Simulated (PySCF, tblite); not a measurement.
**CH₁₁Ge₂NSi: geometry, infrared bands and NMR shifts**

Wanted: the infrared bands and NMR shifts of CH₁₁Ge₂NSi (`C[NH][GeH2][GeH2][SiH3]`), by calculation.

Computed with tblite 0.8.0 and PySCF 2.14.0, with density-fitted response routines of our own, on a single molecule in the gas phase. Atoms are numbered from 0 throughout.

### 1 Starting geometry

16 atoms, charge 0, multiplicity 1; geometry from: force field or distance geometry start.

Bonds of the start (Å): C0–N1 1.48, N1–Ge2 1.87, Ge2–Ge3 2.39, Ge3–Si4 2.31, C0–H5 1.10, C0–H6 1.11, C0–H7 1.10, N1–H8 1.04, Ge2–H9 1.56, Ge2–H10 1.54, Ge3–H11 1.55, Ge3–H12 1.56, Si4–H13 1.46, Si4–H14 1.47, Si4–H15 1.47.

### 2 Relaxing the molecule with GFN2-xTB

Job settings and geometry (Å):

```
{"job": {"kind": "relax", "xc": "GFN2-xTB", "basis": "xTB"}, "charge": 0, "multiplicity": 1}
C      2.002300    -0.667400    -0.807200
N      1.226700     0.477700    -1.320600
Ge     0.566800     1.443800     0.141600
Ge    -1.015700     0.116900     1.339500
Si    -2.460700    -0.884000    -0.152300
H      2.818200    -0.327100    -0.149400
H      1.327800    -1.353700    -0.253100
H      2.435300    -1.218000    -1.657400
H      1.902200     1.100600    -1.812200
H     -0.164000     2.713600    -0.387300
H      1.714900     1.864700     1.075100
H     -1.813900     0.996600     2.338200
H     -0.260500    -0.992800     2.137400
H     -3.417700    -1.726500     0.561700
H     -1.688300    -1.699100    -1.096300
H     -3.181100     0.163500    -0.891800
```

The run is started by

```console
OMP_NUM_THREADS=1 python probes_run.py task.json out
```

One launch serves the whole session: the jobs run in the order shown.

What it wrote:

```text
step      E/eV     max force
  0    -442.04075    1.066
  1    -442.09153    0.674
  2    -442.15068    0.802
  3    -442.18346    0.483
  4    -442.21310    0.414
  5    -442.23584    0.395
  6    -442.25384    0.416
  7    -442.26860    0.346
  8    -442.28094    0.297
  9    -442.28882    0.198
 10    -442.29384    0.189
 11    -442.29823    0.198
 12    -442.30327    0.279
 13    -442.30829    0.253
 14    -442.31192    0.127
 15    -442.31414    0.093
 16    -442.31566    0.103
 17    -442.31709    0.137
 18    -442.31855    0.113
 19    -442.31988    0.088
 20    -442.32110    0.088
 21    -442.32245    0.125
 22    -442.32429    0.170
 23    -442.32656    0.167
 24    -442.32874    0.117
 25    -442.33046    0.104
 26    -442.33181    0.093
 27    -442.33292    0.094
 28    -442.33395    0.079
 29    -442.33492    0.068
 30    -442.33582    0.091
 31    -442.33687    0.092
 32    -442.33823    0.097
 33    -442.33977    0.110
 34    -442.34124    0.098
 35    -442.34251    0.088
 36    -442.34360    0.106
 37    -442.34461    0.114
 38    -442.34547    0.092
 39    -442.34601    0.058
 40    -442.34638    0.054
 41    -442.34677    0.066
 42    -442.34727    0.085
 43    -442.34788    0.087
 44    -442.34840    0.060
 45    -442.34870    0.045
 46    -442.34889    0.049
 47    -442.34903    0.040
 48    -442.34924    0.036
 49    -442.34938    0.038
 50    -442.34953    0.028
 51    -442.34959    0.019
 52    -442.34963    0.014
 53    -442.34967    0.015
 54    -442.34970    0.016
 55    -442.34973    0.015
 56    -442.34976    0.018
 57    -442.34980    0.019
 58    -442.34985    0.017
 59    -442.34990    0.017
 60    -442.34994    0.017
 61    -442.34998    0.020
 62    -442.35003    0.022
 63    -442.35011    0.028
 64    -442.35019    0.026
 65    -442.35025    0.023
 66    -442.35031    0.023
 67    -442.35036    0.019
 68    -442.35044    0.027
 69    -442.35051    0.022
 70    -442.35056    0.017
 71    -442.35058    0.015
 72    -442.35061    0.016
 73    -442.35066    0.024
 74    -442.35072    0.023
 75    -442.35078    0.018
 76    -442.35083    0.020
 77    -442.35089    0.017
 78    -442.35095    0.024
 79    -442.35101    0.023
 80    -442.35106    0.015
 81    -442.35111    0.018
 82    -442.35118    0.029
 83    -442.35130    0.038
 84    -442.35146    0.043
 85    -442.35161    0.031
 86    -442.35171    0.020
 87    -442.35177    0.024
 88    -442.35183    0.029
 89    -442.35189    0.023
 90    -442.35194    0.015
 91    -442.35197    0.017
 92    -442.35200    0.015
 93    -442.35205    0.022
 94    -442.35210    0.021
 95    -442.35214    0.012
 96    -442.35216    0.012
 97    -442.35218    0.013
 98    -442.35221    0.022
 99    -442.35228    0.035
100    -442.35238    0.042
101    -442.35248    0.034
102    -442.35255    0.015
103    -442.35259    0.014
104    -442.35262    0.021
105    -442.35268    0.034
106    -442.35279    0.045
107    -442.35292    0.039
108    -442.35301    0.018
109    -442.35304    0.010
```

The steps of the relaxation: (not every step is listed)

```tsv
step	energy from step 0 (eV)	largest force (eV/Å)
0	0.0000	1.0661
1	-0.0508	0.6738
2	-0.1099	0.8016
3	-0.1427	0.4830
4	-0.1723	0.4142
5	-0.1951	0.3945
6	-0.2131	0.4162
7	-0.2278	0.3458
8	-0.2402	0.2974
17	-0.2763	0.1368
26	-0.2911	0.0927
35	-0.3018	0.0878
44	-0.3077	0.0605
53	-0.3089	0.0152
62	-0.3093	0.0222
71	-0.3098	0.0146
80	-0.3103	0.0154
89	-0.3111	0.0234
98	-0.3115	0.0220
104	-0.3119	0.0212
105	-0.3119	0.0345
106	-0.3120	0.0446
107	-0.3122	0.0393
108	-0.3123	0.0181
109	-0.3123	0.0097
```

Close pairs (by a distance rule), those that changed most:

```tsv
bond	before (Å)	after (Å)	change (Å)
Ge2–H9	1.558	1.514	-0.043
N1–Ge2	1.873	1.830	-0.043
Ge3–Si4	2.305	2.348	+0.042
Ge3–H12	1.562	1.520	-0.042
Ge3–H11	1.552	1.516	-0.036
N1–H8	1.042	1.012	-0.031
C0–N1	1.475	1.451	-0.024
C0–H6	1.110	1.093	-0.018
```

The end geometry stands in the next job.

### 3 Vibrational analysis with GFN2-xTB

Job settings and geometry (Å):

```
{"job": {"kind": "ir", "xc": "GFN2-xTB", "basis": "xTB"}, "charge": 0, "multiplicity": 1}
C      1.931871    -0.692464    -0.898450
N      1.434214     0.657065    -1.088792
Ge     0.646104     1.574201     0.284258
Ge    -1.041271     0.167277     1.232173
Si    -2.484396    -1.041803    -0.170527
H      2.895103    -0.737359    -0.376241
H      1.201422    -1.250208    -0.307633
H      2.042422    -1.189566    -1.865138
H      2.085783     1.196403    -1.643627
H      0.168651     2.824633    -0.424278
H      1.665141     2.104293     1.304497
H     -1.812482     1.043520     2.199520
H     -0.340484    -0.735710     2.234122
H     -3.370764    -1.889247     0.629105
H     -1.724193    -1.898460    -1.082324
H     -3.304720    -0.123632    -0.960931
```

What it wrote:

```text
mode    cm-1     km/mol
  1      10.7      0.01
  2      29.5      0.27
  3      56.3      0.17
  4      76.2      0.21
  5     124.6      6.67
  6     165.5      2.51
  7     238.5      3.54
  8     250.2     24.60
  9     270.7     10.41
 10     351.3     15.63
 11     366.3     13.16
 12     456.5     11.35
 13     463.4     25.18
 14     497.0    113.41
 15     584.2    337.69
 16     603.9    419.64
 17     609.1    264.80
 18     634.7     70.62
 19     693.9    180.24
 20     779.6    285.43
 21     781.0    342.87
 22     785.4    126.32
 23     841.2    314.23
 24     895.8    198.13
 25    1043.2     22.35
 26    1096.8     30.54
 27    1117.2     18.41
 28    1323.3     19.84
 29    1422.9      1.08
 30    1484.9      1.58
 31    1505.7      1.59
 32    1706.8    650.45
 33    1826.0    289.59
 34    1889.9    341.20
 35    1902.9    883.09
 36    2244.1    119.64
 37    2249.5    375.33
 38    2255.9    356.69
 39    2889.7     72.10
 40    2958.4     66.41
 41    2962.5     42.88
 42    3390.1      8.67
```

Which atoms move in the most intense modes:

```tsv
cm⁻¹	km/mol	atoms
584	337.7	H12 41 %, H9 30 %, H10 13 %
604	419.6	H10 70 %, N1 11 %
781	342.9	H15 44 %, H14 43 %
1707	650.5	H10 96 %
1890	341.2	H9 76 %, H11 19 %
1903	883.1	H11 53 %, H12 28 %, H9 17 %
2250	375.3	H14 53 %, H13 42 %
2256	356.7	H15 86 %
```

### 4 Shielding tensors: PBE0/pcSseg-1

Settings changed since step 3:

```diff
@@ -1,2 +1,2 @@
-{"job": {"kind": "ir", "xc": "GFN2-xTB", "basis": "xTB"}, "charge": 0, "multiplicity": 1}
+{"job": {"kind": "nmr", "xc": "PBE0", "basis": "pcSseg-1"}, "charge": 0, "multiplicity": 1}
 C      1.931871    -0.692464    -0.898450
```

With the program's defaults for keys left out, this is: GIAO PBE0/pcSseg-1 NMR shielding, non-relativistic, gas phase.

What it wrote:

```text
coarse grid: 58736 points
cycle   1  E = -4541.6448294588  dE = -1.212e+00  |g| = 1.209e+00  |ddm| = 3.683e+00
cycle   2  E = -4541.5787024450  dE =  6.613e-02  |g| = 1.254e+00  |ddm| = 1.274e+00
cycle   3  E = -4541.7349716948  dE = -1.563e-01  |g| = 1.983e-01  |ddm| = 9.270e-01
cycle   4  E = -4541.7422349034  dE = -7.263e-03  |g| = 7.487e-02  |ddm| = 2.114e-01
cycle   5  E = -4541.7432166397  dE = -9.817e-04  |g| = 8.790e-03  |ddm| = 6.408e-02
cycle   6  E = -4541.7432338400  dE = -1.720e-05  |g| = 1.909e-03  |ddm| = 1.240e-02
cycle   7  E = -4541.7432349688  dE = -1.129e-06  |g| = 3.261e-04  |ddm| = 2.729e-03
final grid: 119296 points
cycle   8  E = -4541.7432365937  dE = -7.047e-08  |g| = 2.917e-04  |ddm| = 1.877e-03
cycle   9  E = -4541.7432365947  dE = -9.441e-10  |g| = 3.171e-04  |ddm| = 4.479e-04
cycle  10  E = -4541.7432366067  dE = -1.207e-08  |g| = 3.703e-05  |ddm| = 2.229e-04
cycle  11  E = -4541.7432366070  dE = -2.692e-10  |g| = 9.640e-06  |ddm| = 3.894e-05
converged SCF energy = -4541.7432366070

GIAO shielding tensors (ppm)
atom      isotropic    diamagn.    paramagn.     s11        s22        s33       span
  0 C      149.049     245.460     -96.410    127.966    135.763    183.419     55.454
  1 N      255.191     321.838     -66.647    218.690    237.479    309.404     90.714
  2 Ge    1431.837    2755.303   -1323.466   1272.955   1384.629   1637.928    364.973
  3 Ge    1730.624    2758.672   -1028.048   1691.528   1710.858   1789.485     97.957
  4 Si     457.555     879.531    -421.976    448.094    454.538    470.031     21.937
  5 H       28.816      29.092      -0.276     23.929     25.999     36.519     12.590
  6 H       29.365      32.006      -2.641     23.699     31.026     33.370      9.671
  7 H       28.591      29.111      -0.520     23.983     25.542     36.247     12.264
  8 H       32.261      31.592       0.669     21.031     30.628     45.125     24.094
  9 H       26.982      29.412      -2.430     20.449     22.051     38.445     17.996
 10 H       26.316      28.891      -2.575     18.970     21.488     38.490     19.520
 11 H       28.574      29.790      -1.216     21.527     22.895     41.298     19.771
 12 H       28.221      30.281      -2.060     21.302     23.066     40.294     18.992
 13 H       27.954      27.875       0.079     23.811     25.305     34.746     10.935
 14 H       27.949      28.415      -0.466     23.448     26.933     33.467     10.020
 15 H       27.996      28.189      -0.194     23.999     25.717     34.271     10.272
```

Wall time 81 s (1 thread of Arm Neoverse N1, shared host); peak memory 1 GiB.

Shifts follow as δ = σ(reference) − σ, with reference shieldings (ppm) from runs at the same level and on the same kind of geometry: ¹H TMS 31.72, ¹³C TMS 186.9, ²⁹Si TMS 349.2, ¹⁵N NH3 267.7, ⁷³Ge GeMe4 1331. The references are single molecules in the gas phase, so shifts against H2O, NH3, PH3, H3PO4 or CFCl3 are not on the usual liquid scales and can be off by tens of ppm. Atoms listed in one row are averaged.

```tsv
atoms	environment	σ (ppm)	δ (ppm)
C0	methyl carbon bonded to N	149.0	37.9
H9, H10	hydrogen on a germanium bonded to Ge, N	26.65	5.07
H13, H14, H15	hydrogen on a silicon bonded to Ge	27.97	3.75
H11, H12	hydrogen on a germanium bonded to Ge, Si	28.40	3.32
H5, H6, H7	hydrogen on a methyl carbon bonded to N	28.92	2.79
H8	hydrogen on a nitrogen bonded to C, Ge	32.26	-0.54
N1	nitrogen bonded to C, Ge, H	255.2	12.5
Ge2	germanium bonded to Ge, N, 2 H	1432	-101
Ge3	germanium bonded to Ge, Si, 2 H	1731	-400
Si4	silicon bonded to Ge, 3 H	457.6	-108.4
```

The run also stored atomic charges by several schemes (e):

```tsv
atoms	Mulliken	IAO	Hirshfeld	ESP fit
C0	-0.10	-0.29	-0.08	-0.02
N1	-0.74	-0.64	-0.26	-0.71
Ge2	0.43	0.52	0.28	0.36
Ge3	-0.35	0.04	0.14	0.03
Si4	0.41	0.34	0.23	0.24
```

Mayer bond orders: C0–N1 0.98, N1–Ge2 0.90, Ge2–Ge3 0.91, Ge3–Si4 0.88.

Orbitals, density, ELF and potential are computed afterwards from the orbital file.

Frontier orbitals at PBE0/pcSseg-1, with the share of their density that lies nearest to each atom:

```tsv
orbital	energy (eV)	lies on
HOMO	-6.47	N1 62 %; H5, H10 about 9 % each; H8 7 %
LUMO	-0.24	Ge2, Ge3 about 17 % each; Si4 13 %; H10, H13 about 12 % each
```

ELF in a plane through or near 6 of the atoms.

Values, 10 rows by 14 columns:
```
0.00 0.00 0.00 0.00 0.00 0.00 0.00 0.00 0.00 0.00 0.00 0.00 0.00 0.00
0.00 0.00 0.00 0.00 0.06 0.28 0.02 0.00 0.03 0.11 0.00 0.00 0.00 0.00
0.00 0.00 0.00 0.05 0.99 1.00 0.45 0.05 0.82 1.00 0.84 0.00 0.00 0.00
0.00 0.00 0.00 0.08 0.92 0.97 0.44 0.55 0.36 0.99 0.61 0.00 0.00 0.00
0.00 0.00 0.00 0.00 0.06 0.26 0.38 0.40 0.63 0.36 0.18 0.04 0.01 0.00
0.00 0.00 0.00 0.08 0.33 0.29 0.10 0.14 0.53 0.81 0.74 1.00 0.84 0.00
0.00 0.00 0.00 0.58 0.88 0.26 0.99 0.03 0.14 0.38 0.84 1.00 0.92 0.00
0.00 0.00 0.00 0.03 0.51 0.63 0.27 0.00 0.63 0.82 0.10 0.23 0.03 0.00
0.00 0.00 0.00 0.00 0.12 0.17 0.00 0.00 0.04 0.13 0.01 0.00 0.00 0.00
0.00 0.00 0.00 0.00 0.00 0.00 0.00 0.00 0.00 0.00 0.00 0.00 0.00 0.00
```
The map spans 12.8 Å across and 9.9 Å up, centred on the molecule. Atoms in the plane (x, y in Å): C0 (-1.8, -1.2), Ge3 (1.2, 1.0), H6 (-0.9, -1.3), H10 (-1.8, 2.4), H11 (1.9, 2.3), H13 (3.8, -0.9).

On the surface of density 0.002 e/bohr³ the electrostatic potential runs from -1.26 V near N1 to 1.17 V near H8.

### 5 Results

```
                                                              quantity                              value
                             strongest single infrared mode (GFN2-xTB)              1903 cm⁻¹, 883 km/mol
                                          zero-point energy (GFN2-xTB)                      65.5 kcal/mol
                                ¹³C shifts against TMS (PBE0/pcSseg-1)                           37.9 ppm
¹H shifts against TMS (PBE0/pcSseg-1, means over atoms taken as alike)  5.07, 3.75, 3.32, 2.79, -0.54 ppm
                                ¹⁵N shifts against NH3 (PBE0/pcSseg-1)                           12.5 ppm
                             ⁷³Ge shifts against GeMe4 (PBE0/pcSseg-1)                     -101, -400 ppm
                               ²⁹Si shifts against TMS (PBE0/pcSseg-1)                         -108.4 ppm
                                 surface potential, least and greatest                 -1.26 V and 1.17 V
```

What this shows: Relaxing lowered the energy by 0.312 eV in 109 steps; the close pair that moved most is Ge2–H9, from 1.558 to 1.514 Å. All 42 modes are real, so the xTB geometry is a minimum. The strongest single mode, at 1903 cm⁻¹, moves mainly H11 and H12. Unscaled tight-binding wavenumbers are off by several per cent, some by more. Its intensities can rank the bands wrongly. At PBE0/pcSseg-1: Shielding is most anisotropic at Ge2 (span 365 ppm, paramagnetic term -1323 ppm). Spin-orbit coupling is left out, which matters for shieldings and couplings at and beside the heavy atoms.
